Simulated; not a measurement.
# CSO: the cost of one run

Program: an electronic-structure code. Level of theory: DFT PBE+D3(BJ), scalar-relativistic, plane waves, PAW. These are calculated values, not measurements.

**1. The structure to begin with**

Symmetry: R3m, No. 160, trigonal system. The conventional cell has a = 6.588 Å, b = 6.588 Å, c = 6.071 Å, α = 90.00°, β = 90.00°, γ = 120.00°. C (site symmetry 3m) has 1 O at 1.18 Å as nearest neighbours. S (site symmetry 3m) has 1 C at 1.56 Å as nearest neighbours. O (site symmetry 3m) has 1 C at 1.18 Å as nearest neighbours.

Structure file:

```
CELL_PARAMETERS angstrom
3.29399 1.90179 2.02352
-3.29399 1.90179 2.02352
0.00000 -3.80357 2.02352
ATOMIC_POSITIONS crystal
C 0.79770 0.79770 0.79770
S 0.54100 0.54100 0.54100
O 0.99149 0.99149 0.99149
```

The structure comes from the Materials Project (structure only).

(A quick probe on a coarse mesh, which set the mesh and smearing, is not shown.)

**3. Coarse relaxation**

The input, input.yaml:

```yaml
crystal:
  lattice:
    - [3.2939890256, 1.9017854507, 2.0235195782]
    - [-3.2939890256, 1.9017854507, 2.0235195782]
    - [0.0, -3.8035709013, 2.0235195782]
  atoms:
    - { symbol: C, position: [0.797703, 0.797703, 0.797703] }
    - { symbol: S, position: [0.541004, 0.541004, 0.541004] }
    - { symbol: O, position: [0.991493, 0.991493, 0.991493] }
basis:
  ecutwfc: 420
kpoints:
  mp_grid: { grid: [6, 6, 6] }
hamiltonian:
  xc: pbe
  dispersion: d3bj
scf:
  occupations: { method: gaussian, width: 0.1 }
output:
  forces: true
  stress: true
  eigenvalues: true
relax:
  adjacent_minimum: "off"
  f_tol: 0.05
  max_steps: 80
  cell: { stress_tol: 0.5 }
```

Command:

```sh
dft run input.yaml --threads 2 --pin off --max-ram 5120MiB --backend cpu --events-out ev --progress --plain --runs-dir out
```

Q: Estimate wall time and peak memory on 2 threads of Intel Xeon 6975P-C (Granite Rapids), shared host.

About 6 s, with a peak of 0.43 GiB.
